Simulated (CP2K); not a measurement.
# C3H7B (SMILES B/C=C/C): a chain of runs, part 2 of 3

CP2K 2026.2. The steps go on from the part before.

**3. The doublet anion: energy and gradient at PM6 (run 2)**

Input file molecule.pdb:

```
HETATM    1 B    MOL A   1       6.217  10.228   7.877  1.00  0.00           B
HETATM    2 C    MOL A   1       6.687   8.777   8.079  1.00  0.00           C
HETATM    3 C    MOL A   1       6.868   7.992   7.010  1.00  0.00           C
HETATM    4 C    MOL A   1       7.320   6.572   7.090  1.00  0.00           C
HETATM    5 H    MOL A   1       6.023  10.631   6.782  1.00  0.00           H
HETATM    6 H    MOL A   1       6.058  10.918   8.825  1.00  0.00           H
HETATM    7 H    MOL A   1       6.857   8.439   9.094  1.00  0.00           H
HETATM    8 H    MOL A   1       6.689   8.357   5.994  1.00  0.00           H
HETATM    9 H    MOL A   1       6.624   5.963   7.687  1.00  0.00           H
HETATM   10 H    MOL A   1       8.302   6.492   7.578  1.00  0.00           H
HETATM   11 H    MOL A   1       7.405   6.098   6.105  1.00  0.00           H
END
```

Input file gas.inp:

```
&GLOBAL
  PROJECT gas
  RUN_TYPE ENERGY_FORCE
  PRINT_LEVEL MEDIUM
&END GLOBAL

&FORCE_EVAL
  METHOD QS
  &DFT
    CHARGE -1
    MULTIPLICITY 2
    SPIN_POLARIZED T
    &QS
      METHOD PM6
      EPS_DEFAULT 1.0E-10
      &SE
        &COULOMB
          CUTOFF [angstrom] 50
          RC_RANGE [angstrom] 0
        &END COULOMB
        &EXCHANGE
          CUTOFF [angstrom] 50
          RC_RANGE [angstrom] 0
        &END EXCHANGE
      &END SE
    &END QS
    # cluster boundary conditions
    &POISSON
      PERIODIC NONE
      POISSON_SOLVER ANALYTIC
    &END POISSON
    # SCF settings
    &SCF
      SCF_GUESS ATOMIC
      EPS_SCF 1.0E-07
      MAX_SCF 30
      &OT
        MINIMIZER DIIS
        PRECONDITIONER FULL_ALL
      &END OT
      &OUTER_SCF
        EPS_SCF 1.0E-07
        MAX_SCF 8
      &END OUTER_SCF
    &END SCF
    # extra output
    &PRINT
      &MOMENTS
        PERIODIC F
        REFERENCE COM
        MAX_MOMENT 1
      &END MOMENTS
      &MO_CUBES
        NLUMO 1
        NHOMO -1
        WRITE_CUBE F
      &END MO_CUBES
      &HIRSHFELD OFF
      &END HIRSHFELD
    &END PRINT
  &END DFT
  &SUBSYS
    # vacuum box
    &CELL
      ABC 14.3 17 15.1
      PERIODIC NONE
    &END CELL
    &TOPOLOGY
      COORD_FILE_NAME molecule.pdb
      COORD_FILE_FORMAT PDB
      CONN_FILE_FORMAT OFF
      &CENTER_COORDINATES
      &END CENTER_COORDINATES
    &END TOPOLOGY
  &END SUBSYS
  &PRINT
    &FORCES ON
    &END FORCES
  &END PRINT
&END FORCE_EVAL
```

Run with:

```bash
$ OMP_NUM_THREADS=1 cp2k.psmp gas.inp > gas.out
```

The program printed, cut to the lines that bear on the results:

```text
CP2K| version string:                                       CP2K version 2026.2
[...]
 GLOBAL| Method name                                                        CP2K
[...]
 GLOBAL| Run type                                                   ENERGY_FORCE
[...]
                             - Atoms:                                         11
[...]
                             - Spherical basis functions:                     23
[...]
 Number of electrons:                                                         12
[...]
  *** SCF run converged in    13 steps ***
  Core-core repulsion energy [eV]:                           1292.82013048761542
  Core Hamiltonian energy [eV]:                              -817.08050406074494
  Two-electron integral energy [eV]:                        -1986.59775203433423
  Electronic energy [eV]:                                   -1810.37938007791217
  Total energy [eV]:                                         -517.55924959029664
  Atomic reference energy [eV]:                               517.80160669857901
  Heat of formation [kcal/mol]:                                 5.58888813075336
[...]
 ENERGY| Total FORCE_EVAL ( QS ) energy [hartree]            -19.019953278326469
[...]
```

It took 2.8 s on 1 thread of Intel Xeon Platinum 8259CL at 2.50GHz (Skylake/Cascade Lake), shared host; peak memory 0.19 GiB.

**4. The doublet anion: a structure relaxation at PM6 (run 3)**

molecule.pdb is that of step 3.

Input file calc.inp:

```
&FORCE_EVAL
   METHOD Quickstep
   &DFT
      CHARGE -1
      MULTIPLICITY 2
      UKS T
      &QS
         METHOD PM6
         EPS_DEFAULT 1.0E-10
         &SE
            &COULOMB
               CUTOFF [angstrom] 50
               RC_RANGE [angstrom] 0
            &END COULOMB
            &EXCHANGE
               CUTOFF [angstrom] 50
               RC_RANGE [angstrom] 0
            &END EXCHANGE
         &END SE
      &END QS
      &POISSON
         PERIODIC NONE
         POISSON_SOLVER ANALYTIC
      &END POISSON
      &SCF
         SCF_GUESS ATOMIC
         EPS_SCF 1.0E-07
         MAX_SCF 30
         &OT ON
            MINIMIZER DIIS
            PRECONDITIONER FULL_ALL
         &END OT
         &OUTER_SCF
            EPS_SCF 1.0E-07
            MAX_SCF 8
         &END OUTER_SCF
      &END SCF
      &PRINT
         &MOMENTS
            PERIODIC F
            REFERENCE COM
            MAX_MOMENT 1
         &END MOMENTS
         &MULLIKEN OFF
         &END MULLIKEN
         &HIRSHFELD OFF
         &END HIRSHFELD
      &END PRINT
   &END DFT
   &SUBSYS
      &CELL
         ABC [angstrom] 14.3 17 15.1
         PERIODIC NONE
      &END CELL
      &TOPOLOGY
         COORD_FILE_NAME molecule.pdb
         COORD_FILE_FORMAT PDB
         CONN_FILE_FORMAT OFF
         &CENTER_COORDINATES
         &END CENTER_COORDINATES
      &END TOPOLOGY
   &END SUBSYS
&END FORCE_EVAL

&MOTION
   &GEO_OPT
      OPTIMIZER BFGS
      MAX_ITER 100
      MAX_FORCE 4.5E-04
      RMS_FORCE 3.0E-04
   &END GEO_OPT
   &PRINT
      &TRAJECTORY
         &EACH
            GEO_OPT 1
         &END EACH
      &END TRAJECTORY
      &FORCES ON
         &EACH
            GEO_OPT 1
         &END EACH
      &END FORCES
      &RESTART OFF
      &END RESTART
      &RESTART_HISTORY OFF
      &END RESTART_HISTORY
   &END PRINT
&END MOTION

&GLOBAL
   PROJECT calc
   RUN_TYPE GEO_OPT
   PRINT_LEVEL LOW
&END GLOBAL
```

Run with:

```bash
$ OMP_NUM_THREADS=1 cp2k.psmp calc.inp > calc.out
```

The program printed:

```text
CP2K| version string:                                       CP2K version 2026.2
 CP2K| Input file name                                                  calc.inp

 GLOBAL| Basis set file name                                           BASIS_SET
 GLOBAL| Potential file name                                           POTENTIAL
 GLOBAL| Coordinate file name                                       molecule.pdb
 GLOBAL| Method name                                                        CP2K
 GLOBAL| Project name                                                       calc
 GLOBAL| Run type                                                        GEO_OPT
 GLOBAL| FFT library                                                       FFTW3
 GLOBAL| Diagonalization library                                       ScaLAPACK
 GLOBAL| Global print level                                                  LOW
 GLOBAL| Total number of message passing processes                             1
 GLOBAL| Number of threads for this process                                    1
 GLOBAL| CPU model name           Intel(R) Xeon(R) Platinum 8259CL CPU @ 2.50GHz

                                   2008 - 2015

 SEMIEMPIRICAL|                             Coulomb Integral cutoff/taper values
 SEMIEMPIRICAL| Cutoff [a.u.]                                             94.486
 SEMIEMPIRICAL| Taper  [a.u.]                                             94.486
 SEMIEMPIRICAL| Range  [a.u.]                                              0.000

 SEMIEMPIRICAL|                            Exchange Integral cutoff/taper values
 SEMIEMPIRICAL| Cutoff [a.u.]                                             94.486
 SEMIEMPIRICAL| Taper  [a.u.]                                             94.486
 SEMIEMPIRICAL| Range  [a.u.]                                              0.000

 TOTAL NUMBERS AND MAXIMUM NUMBERS

  Total number of            - Atomic kinds:                                   3
                             - Atoms:                                         11
                             - Shell sets:                                    15
                             - Shells:                                        15
                             - Primitive Cartesian functions:                 90
                             - Cartesian basis functions:                     23
                             - Spherical basis functions:                     23

  Maximum angular momentum of the orbital basis functions:                     1

 SCF PARAMETERS         Density guess:                                    ATOMIC
                        --------------------------------------------------------
                        max_scf:                                              30
                        max_scf_history:                                       0
                        max_diis:                                              4
                        --------------------------------------------------------
                        eps_scf:                                        1.00E-07
                        eps_scf_history:                                0.00E+00
                        eps_diis:                                       0.00E+00
                        eps_eigval:                                     1.00E-05
                        --------------------------------------------------------
                        level_shift [a.u.]:                             0.000000
                        --------------------------------------------------------
                        Outer loop SCF in use
                        No variables optimised in outer loop
                        eps_scf                                         1.00E-07
                        max_scf                                                8
                        No outer loop optimization
                        step_size                                       5.00E-01

 BFGS| Use rational function optimization for step estimation:                NO
 BFGS| Use model Hessian for initial guess:                                  YES
 BFGS| Restart Hessian:                                                       NO
 BFGS| Trust radius:                                                       0.472

 *******************************************************************************
 ***                     STARTING GEOMETRY OPTIMIZATION                      ***
 ***                                   BFGS                                  ***
 *******************************************************************************

 Extrapolation method: initial_guess

 Spin 1

 Number of electrons:                                                         12
 Number of occupied orbitals:                                                 12
 Number of molecular orbitals:                                                12

 Spin 2

 Number of electrons:                                                         11
 Number of occupied orbitals:                                                 11
 Number of molecular orbitals:                                                11

 Number of orbital functions:                                                 23
 Number of independent orbital functions:                                     23

 SCF WAVEFUNCTION OPTIMIZATION

[... 29 lines left out ...]
  Heat of formation [kcal/mol]:                                 5.62034990960793
[... 32 lines left out ...]
  Heat of formation [kcal/mol]:                                 5.58888813075336
[... 6 lines left out ...]
 SE_DIPOLE| Moment [Debye]         -2.04412322       6.68978103       1.01333101
[... 61 lines left out ...]
  Total energy [eV]:                                         -517.61709154804930
[... 8 lines left out ...]
 SE_DIPOLE| Moment [a.u.]          -0.78210442       2.56438701       0.41714504
[... 19 lines left out ...]
 OPT| Maximum step size is converged                                          NO
[... 10 lines left out ...]
 OPT| Convergence limit for RMS gradient                            0.0003000000
[... 56 lines left out ...]
  Heat of formation [kcal/mol]:                                 3.94483706215017
[... 6 lines left out ...]
 SE_DIPOLE| Moment [Debye]         -1.95742349       6.43064158       1.08370163
[... 21 lines left out ...]
 OPT| Convergence limit for RMS step size                           0.0015000000
[... 8 lines left out ...]
 OPT| RMS gradient is converged                                               NO
[... 57 lines left out ...]
  outer SCF iter =    1 RMS gradient =   0.69E-07 energy =        -19.0226188412
[... 5 lines left out ...]
 SE_DIPOLE| Derivative [a.u.]       0.00000000       0.00000000       0.00000000
[... 21 lines left out ...]
 OPT| RMS step size is converged                                              NO
[... 45 lines left out ...]
  Step     Update method      Time    Convergence         Total energy    Change
[... 20 lines left out ...]
  outer SCF loop converged in   1 iterations or   16 steps
[... 11 lines left out ...]
 OPT| Total energy [hartree]                                      -19.0226447597
[... 17 lines left out ...]
 OPT| Convergence limit for maximum gradient                        0.0004500000
[... 50 lines left out ...]
  *** SCF run converged in    15 steps ***
[... 14 lines left out ...]
 SE_DIPOLE| Dipole type                                             non-periodic
[... 19 lines left out ...]
 OPT| Convergence limit for maximum step size                       0.0030000000
[... 8 lines left out ...]
 OPT| Maximum gradient is converged                                           NO
[... 56 lines left out ...]
  Total energy [eV]:                                         -517.63459013527540
[... 8 lines left out ...]
 SE_DIPOLE| Moment [a.u.]          -0.77184639       2.53575387       0.42426274
[... 19 lines left out ...]
 OPT| Maximum step size is converged                                          NO
[... 10 lines left out ...]
 OPT| Convergence limit for RMS gradient                            0.0003000000
[... 56 lines left out ...]
  Heat of formation [kcal/mol]:                                 3.83919330576951
[... 6 lines left out ...]
 SE_DIPOLE| Moment [Debye]         -1.96385104       6.44291344       1.07655193
[... 21 lines left out ...]
 OPT| Convergence limit for RMS step size                           0.0015000000
[... 8 lines left out ...]
 OPT| RMS gradient is converged                                               NO
[... 57 lines left out ...]
  outer SCF iter =    1 RMS gradient =   0.63E-07 energy =        -19.0227460050
[... 5 lines left out ...]
 SE_DIPOLE| Derivative [a.u.]       0.00000000       0.00000000       0.00000000
[... 21 lines left out ...]
 OPT| RMS step size is converged                                              NO
[... 45 lines left out ...]
  Step     Update method      Time    Convergence         Total energy    Change
[... 20 lines left out ...]
  outer SCF loop converged in   1 iterations or   11 steps
[... 11 lines left out ...]
 OPT| Total energy [hartree]                                      -19.0227467764
[... 7 lines left out ...]
 OPT|
 OPT| Maximum step size                                             0.0018128209
 OPT| Convergence limit for maximum step size                       0.0030000000
 OPT| Maximum step size is converged                                         YES
 OPT|
 OPT| RMS step size                                                 0.0007857471
 OPT| Convergence limit for RMS step size                           0.0015000000
 OPT| RMS step size is converged                                             YES
 OPT|
 OPT| Maximum gradient                                              0.0001107460
 OPT| Convergence limit for maximum gradient                        0.0004500000
 OPT| Maximum gradient is converged                                          YES
 OPT|
 OPT| RMS gradient                                                  0.0000460201
 OPT| Convergence limit for RMS gradient                            0.0003000000
 OPT| RMS gradient is converged                                              YES
 OPT| **************************************************************************
 OPT| Estimated peak process memory after this step [MiB]                    189

 *******************************************************************************
 ***                    GEOMETRY OPTIMIZATION COMPLETED                      ***
 *******************************************************************************

 write_final_structure: Optimization converged, writing XYZ file gladly:
  calc-FINAL-1_9.xyz

 write_final_structure: Optimization converged, writing CIF file gladly:
  calc-FINAL-1_9.cif

 write_final_structure: Done!

                    Reevaluating energy at the minimum

 Extrapolation method: ASPC

 Spin 1

 Number of electrons:                                                         12
 Number of occupied orbitals:                                                 12
 Number of molecular orbitals:                                                12

 Spin 2

 Number of electrons:                                                         11
 Number of occupied orbitals:                                                 11
 Number of molecular orbitals:                                                11

 Number of orbital functions:                                                 23
 Number of independent orbital functions:                                     23

 SCF WAVEFUNCTION OPTIMIZATION

  ----------------------------------- OT ---------------------------------------
  Minimizer      : DIIS                : direct inversion
                                         in the iterative subspace
                                         using   7 DIIS vectors
                                         safer DIIS on
  Preconditioner : FULL_ALL            : diagonalization, state selective
  Precond_solver : DEFAULT
  stepsize       :    0.15000000                  energy_gap     :    0.08000000
  eps_taylor     :   0.10000E-15                  max_taylor     :             4
  ----------------------------------- OT ---------------------------------------

  Step     Update method      Time    Convergence         Total energy    Change
  ------------------------------------------------------------------------------
     1 OT DIIS     0.15E+00    0.0     0.00029982       -19.0227239873 -1.90E+01
     2 OT DIIS     0.15E+00    0.0     0.00025029       -19.0227305280 -6.54E-06
     3 OT DIIS     0.15E+00    0.0     0.00005843       -19.0227457416 -1.52E-05
[... 7 lines of this table left out ...]
    11 OT DIIS     0.15E+00    0.0     0.00000004       -19.0227467764 -9.77E-12

  *** SCF run converged in    11 steps ***

  Core-core repulsion energy [eV]:                           1291.58107876147255
  Core Hamiltonian energy [eV]:                              -817.59609693097934
  Two-electron integral energy [eV]:                        -1983.24049274054892
  Electronic energy [eV]:                                   -1809.21634330125403

  Total energy [eV]:                                         -517.63526453978136

  Atomic reference energy [eV]:                               517.80160669857901
  Heat of formation [kcal/mol]:                                 3.83594161333626

  outer SCF iter =    1 RMS gradient =   0.41E-07 energy =        -19.0227467764
  outer SCF loop converged in   1 iterations or   11 steps

 SE_DIPOLE| Dipole type                                             non-periodic
 SE_DIPOLE| Moment [a.u.]          -0.77226868       2.53456578       0.42284132
 SE_DIPOLE| Moment [Debye]         -1.96291100       6.44222302       1.07475533
 SE_DIPOLE| Derivative [a.u.]       0.00000000       0.00000000       0.00000000

 ENERGY| Total FORCE_EVAL ( QS ) energy [hartree]            -19.022746776440133

 MEMORY| Estimated peak process memory [MiB]                                 189

 -------------------------------------------------------------------------------
 -                                                                             -
 -                                T I M I N G                                  -
 -                                                                             -
 -------------------------------------------------------------------------------
 SUBROUTINE                       CALLS  ASD         SELF TIME        TOTAL TIME
                                MAXIMUM       AVERAGE  MAXIMUM  AVERAGE  MAXIMUM
 CP2K                                 1  1.0    0.005    0.005    4.849    4.849
 cp_geo_opt                           1  2.0    0.000    0.000    4.836    4.836
 geoopt_bfgs                          1  3.0    0.003    0.003    4.836    4.836
 cp_eval_at                          11  4.0    0.002    0.002    4.820    4.820
 qs_energies                         11  5.9    0.001    0.001    4.763    4.763
 scf_env_do_scf                      11  6.9    0.001    0.001    4.711    4.711
 qs_forces                           10  5.0    0.001    0.001    4.580    4.580
 scf_env_do_scf_inner_loop          180  7.9    0.012    0.012    4.486    4.486
 qs_scf_new_mos                     180  8.9    0.001    0.001    4.128    4.128
 qs_scf_loop_do_ot                  180  9.9    0.002    0.002    4.127    4.127
 ot_scf_mini                        180 10.9    0.005    0.005    3.936    3.936
 dbcsr_multiply_generic            7771 14.2    0.231    0.231    3.803    3.803
 ot_mini                            180 11.9    0.003    0.003    2.901    2.901
 qs_ot_get_derivative               360 12.9    0.003    0.003    2.306    2.306
 make_m2s                         15542 15.2    0.124    0.124    1.875    1.875
 -------------------------------------------------------------------------------

 -------------------------------------------------------------------------------
```

Run time: 6.6 s. Hardware: 1 thread of Intel Xeon Platinum 8259CL at 2.50GHz (Skylake/Cascade Lake), shared host; peak memory 0.19 GiB.

The path in brief:

| step | energy from the first frame kept (eV) | largest force (eV/Å) |
| --- | --- | --- |
| 1 | 0.0000 | 1.0554 |
| 2 | -0.0135 | 0.1446 |
| 3 | -0.0147 | 0.0432 |
| 4 | -0.0154 | 0.0459 |
| 5 | -0.0166 | 0.1233 |
| 6 | -0.0175 | 0.1239 |
| 7 | -0.0180 | 0.0581 |
| 8 | -0.0182 | 0.0149 |
| 9 | -0.0182 | 0.0077 |
| 10 | -0.0182 | 0.0077 |

After the run. Bond lengths: B1–C2 1.487 Å, C2–C3 1.376 Å, C3–C4 1.498 Å, B1–H5 1.181 Å, B1–H6 1.182 Å, C2–H7 1.083 Å, C3–H8 1.077 Å, C4–H9 1.096 Å, C4–H10 1.096 Å, C4–H11 1.092 Å. Some angles: B1–C2–C3 122.5°, C2–C3–C4 122.7°, B1–C2–H7 117.5°, C3–C2–H7 120.0°, C2–B1–H5 120.7°, C2–B1–H6 120.1°, C2–C3–H8 120.9°, C4–C3–H8 116.4°, C3–C4–H9 110.6°, C3–C4–H10 110.6°.

[end of part 2 of 3]
